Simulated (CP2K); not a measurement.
# CH2BFOS (SMILES OB1SC1F): AM1

What is the energy difference between two shapes of CH2BFOS at AM1? 

The results are computed with CP2K 2026.2.

4 further runs of the same task are left out: 2 that didn't finish, 2 set aside as unsound or not needed.

## 1. The system as given

The species is CH2BFOS (7 atoms), meant as a singlet with charge 0. SMILES: `OB1SC1F`. Geometry: relaxed at GFN2-xTB. This is one conformer, not always the lowest.

Bond lengths: O1–B2 1.319 Å, B2–S3 1.751 Å, B2–C4 1.547 Å, S3–C4 1.860 Å, C4–F5 1.371 Å, O1–H6 0.958 Å, C4–H7 1.086 Å. Some angles: O1–B2–S3 141.8°, O1–B2–C4 149.8°, S3–B2–C4 68.3°, B2–S3–C4 50.6°, B2–C4–S3 61.0°, B2–C4–F5 121.6°, S3–C4–F5 115.1°, B2–O1–H6 120.0°, B2–C4–H7 127.4°, S3–C4–H7 113.0°.

## 2. Energy and forces at AM1

calc.inp

```
&GLOBAL
  PROJECT_NAME calc
  RUN_TYPE ENERGY_FORCE
  PRINT_LEVEL MEDIUM
&END GLOBAL

&FORCE_EVAL
  METHOD QS
  &DFT
    ! Quickstep
    &QS
      METHOD AM1
      EPS_DEFAULT 1.0E-10
      &SE
        &COULOMB
          CUTOFF [angstrom] 50
          RC_RANGE [angstrom] 0
        &END COULOMB
        &EXCHANGE
          CUTOFF [angstrom] 50
          RC_RANGE [angstrom] 0
        &END EXCHANGE
      &END SE
    &END QS
    ! isolated system
    &POISSON
      PERIODIC NONE
      POISSON_SOLVER ANALYTIC
    &END POISSON
    &SCF
      SCF_GUESS ATOMIC
      EPS_SCF 1.0E-07
      MAX_SCF 100
      ADDED_MOS 2
      &DIAGONALIZATION
        ALGORITHM STANDARD
      &END DIAGONALIZATION
      &MIXING
        METHOD DIRECT_P_MIXING
        ALPHA 0.4
      &END MIXING
    &END SCF
    ! extra output
    &PRINT
      &MOMENTS
        PERIODIC F
        REFERENCE COM
        MAX_MOMENT 1
      &END MOMENTS
      &MO ON
        ENERGIES T
        OCCUPATION_NUMBERS T
        NDIGITS 6
        &EACH
          QS_SCF 0
        &END EACH
        ADD_LAST NUMERIC
      &END MO
      &HIRSHFELD OFF
      &END HIRSHFELD
    &END PRINT
  &END DFT
  &SUBSYS
    ! vacuum box
    &CELL
      ABC 19.1 18.6 19.2
      PERIODIC NONE
    &END CELL
    &COORD
      O     -1.150400     0.212280     1.421320
      B     -0.281920    -0.232260     0.533410
      S      0.816040    -1.561390     0.228730
      C      0.494820    -0.039780    -0.790820
      F      1.549850     0.831510    -0.883920
      H     -1.581140     1.057480     1.287530
      H      0.152760    -0.267840    -1.796250
    &END COORD
    &TOPOLOGY
      &CENTER_COORDINATES
      &END CENTER_COORDINATES
    &END TOPOLOGY
  &END SUBSYS
  &PRINT
    &FORCES ON
    &END FORCES
  &END PRINT
&END FORCE_EVAL
```

Started as:

```sh
$ OMP_NUM_THREADS=1 cp2k.psmp -i calc.inp -o calc.out
```

The program printed (excerpt; [...] marks lines left out):

```text
CP2K| version string:                                       CP2K version 2026.2
[...]
 GLOBAL| Method name                                                        CP2K
[...]
 GLOBAL| Run type                                                   ENERGY_FORCE
[...]
                             - Atoms:                                          7
[...]
                             - Spherical basis functions:                     22
[...]
 Number of electrons:                                                         28
[...]
     1 P_Mix/Diag. 0.40E+00    0.0     0.70294219       -39.2996901219 -3.93E+01
[...]
    24 DIIS/Diag.  0.39E-07    0.0     0.00000003       -45.0332624931 -4.97E-14
  *** SCF run converged in    24 steps ***
  Core-core repulsion energy [eV]:                           1851.32816215643129
  Core Hamiltonian energy [eV]:                             -2009.64146990806239
  Two-electron integral energy [eV]:                        -2134.20816852331563
  Electronic energy [eV]:                                   -3076.74555416972044
  Total energy [eV]:                                        -1225.41739201328915
  Atomic reference energy [eV]:                              1221.54316806285033
  Heat of formation [kcal/mol]:                               -89.34173379910879
[...]
 SE_DIPOLE| Moment [Debye]          2.54063405      -1.99683254       0.56213085
 SE_DIPOLE| Derivative [a.u.]       0.00000000       0.00000000       0.00000000
 ENERGY| Total FORCE_EVAL ( QS ) energy [hartree]            -45.033262493117867
 FORCES| Atomic forces [hartree/bohr]
 FORCES|   Atom     x               y               z               |f|
 FORCES|      1  8.28911837E-03 -2.03292750E-02  5.47923282E-03   2.26276578E-02
 FORCES|      2 -1.06910235E-02  6.98430809E-03  7.11970440E-03   1.46208322E-02
 FORCES|      3 -9.84791646E-03 -3.13265815E-03  1.03675817E-02   1.46383659E-02
 FORCES|      4  3.36991237E-02  1.21742860E-02 -7.37306299E-04   3.58383566E-02
 FORCES|      5 -1.37663968E-02  1.30563935E-03  3.07759209E-03   1.41665080E-02
 FORCES|      6  8.62786376E-03  4.06181714E-03 -1.67614407E-02   1.92843016E-02
 FORCES|      7 -1.63107691E-02 -1.06411745E-03 -8.54536403E-03   1.84444241E-02
 FORCES| Sum    -1.33226763E-15 -4.71844785E-16  1.24900090E-15
 FORCES| Total atomic force                                       1.88615423E-15
[...]
```

It took 0.46 s on 1 thread of Arm Neoverse N1, shared host; peak memory 0.14 GiB.

## 3. The distorted shape

job.inp

```
&global
    project job
    run_type ENERGY_FORCE
    print_level MEDIUM
&end global
&force_eval
    method QUICKSTEP
    &dft
        &qs
            method AM1
            eps_default 1.0E-10
            &se
                &coulomb
                    cutoff [angstrom] 50
                    rc_range [angstrom] 0
                &end coulomb
                &exchange
                    cutoff [angstrom] 50
                    rc_range [angstrom] 0
                &end exchange
            &end se
        &end qs
        &poisson
            periodic NONE
            poisson_solver ANALYTIC
        &end poisson
        &scf
            scf_guess ATOMIC
            eps_scf 1.0E-07
            max_scf 100
            added_mos 2
            &diagonalization
                algorithm STANDARD
            &end diagonalization
            &mixing
                method DIRECT_P_MIXING
                alpha 0.4
            &end mixing
        &end scf
        &print
            &moments
                periodic F
                reference COM
                max_moment 1
            &end moments
            &mo ON
                energies T
                occupation_numbers T
                ndigits 6
                &each
                    qs_scf 0
                &end each
                add_last NUMERIC
            &end mo
            &hirshfeld OFF
            &end hirshfeld
        &end print
    &end dft
    &subsys
        &cell
            abc 18.9 18.7 19
            periodic NONE
        &end cell
        &coord
            O     -1.121791     0.226854     1.257095
            B     -0.319357    -0.147872     0.312439
            S      0.832567    -1.585473     0.229206
            C      0.445911    -0.200806    -0.889970
            F      1.530169     0.803758    -0.818642
            H     -1.388477     1.137318     1.229893
            H      0.192444    -0.238474    -1.694908
        &end coord
        &topology
            &center_coordinates
            &end center_coordinates
        &end topology
    &end subsys
    &print
        &forces ON
        &end forces
    &end print
&end force_eval
```

Started as:

```sh
$ OMP_NUM_THREADS=1 cp2k.psmp -i job.inp -o job.out
```

The program printed (excerpt; [...] marks lines left out):

```text
CP2K| version string:                                       CP2K version 2026.2
[...]
 GLOBAL| Method name                                                        CP2K
[...]
 GLOBAL| Run type                                                   ENERGY_FORCE
[...]
                             - Atoms:                                          7
[...]
                             - Spherical basis functions:                     22
[...]
 Number of electrons:                                                         28
[...]
     1 P_Mix/Diag. 0.40E+00    0.0     0.76458999       -39.1425362127 -3.91E+01
[...]
    20 DIIS/Diag.  0.62E-07    0.0     0.00000006       -44.9398267977 -7.82E-14
  *** SCF run converged in    20 steps ***
  Core-core repulsion energy [eV]:                           1883.38907256366747
  Core Hamiltonian energy [eV]:                             -2012.61917721485702
  Two-electron integral energy [eV]:                        -2187.28954557792486
  Electronic energy [eV]:                                   -3106.26395000381899
  Total energy [eV]:                                        -1222.87487744015175
  Atomic reference energy [eV]:                              1221.54316806285033
  Heat of formation [kcal/mol]:                               -30.70995022658893
[...]
 SE_DIPOLE| Moment [Debye]          3.01052533      -2.51761468       0.42535821
 SE_DIPOLE| Derivative [a.u.]       0.00000000       0.00000000       0.00000000
 ENERGY| Total FORCE_EVAL ( QS ) energy [hartree]            -44.939826797728742
 FORCES| Atomic forces [hartree/bohr]
 FORCES|   Atom     x               y               z               |f|
 FORCES|      1 -3.56298008E-03 -8.96223486E-03  1.37737146E-02   1.68146274E-02
 FORCES|      2 -4.18345141E-02 -3.43649371E-02  1.02396936E-01   1.15828355E-01
 FORCES|      3 -2.37982537E-02  6.72652482E-03  2.75938768E-03   2.48840759E-02
 FORCES|      4  2.18641009E-01  9.16376211E-02  1.82082713E-01   2.98923834E-01
 FORCES|      5 -5.09361888E-02 -4.33392344E-02 -9.92002801E-03   6.76105873E-02
 FORCES|      6 -3.10507040E-03  1.35610446E-02 -1.12927540E-02   1.79184175E-02
 FORCES|      7 -9.54040018E-02 -2.52587842E-02 -2.79799968E-01   2.96695049E-01
 FORCES| Sum     2.49800181E-16  1.34614542E-15 -6.66133815E-16
 FORCES| Total atomic force                                       1.52257738E-15
[...]
```

It took 0.47 s on 1 thread of Arm Neoverse N1, shared host; peak memory 0.14 GiB.

## 4. Results

Level: AM1.

```
                                                  quantity           value
                                 first shape: total energy    -45.03326 Eh
                                first shape: dipole moment          3.28 D
                                  first shape: HOMO energy        -9.76 eV
                                  first shape: LUMO energy        -0.26 eV
                                first shape: HOMO–LUMO gap         9.50 eV
    first shape: heat of formation at this unrelaxed shape  -89.3 kcal/mol
                     first shape: largest force on an atom      1.843 eV/Å
                             distorted shape: total energy    -44.93983 Eh
                            distorted shape: dipole moment          3.95 D
                              distorted shape: HOMO energy        -9.58 eV
                              distorted shape: LUMO energy        -0.16 eV
                            distorted shape: HOMO–LUMO gap         9.42 eV
distorted shape: heat of formation at this unrelaxed shape  -30.7 kcal/mol
                 distorted shape: largest force on an atom     15.371 eV/Å
                    energy change with the atoms displaced        2.543 eV
```

With the atoms displaced the energy rises by 2.54 eV (59 kcal/mol). The first shape isn't relaxed at this level, so the change isn't measured from a minimum. The largest force (first shape) is 1.84 eV/Å: the shape isn't a stationary point for this species at this level.
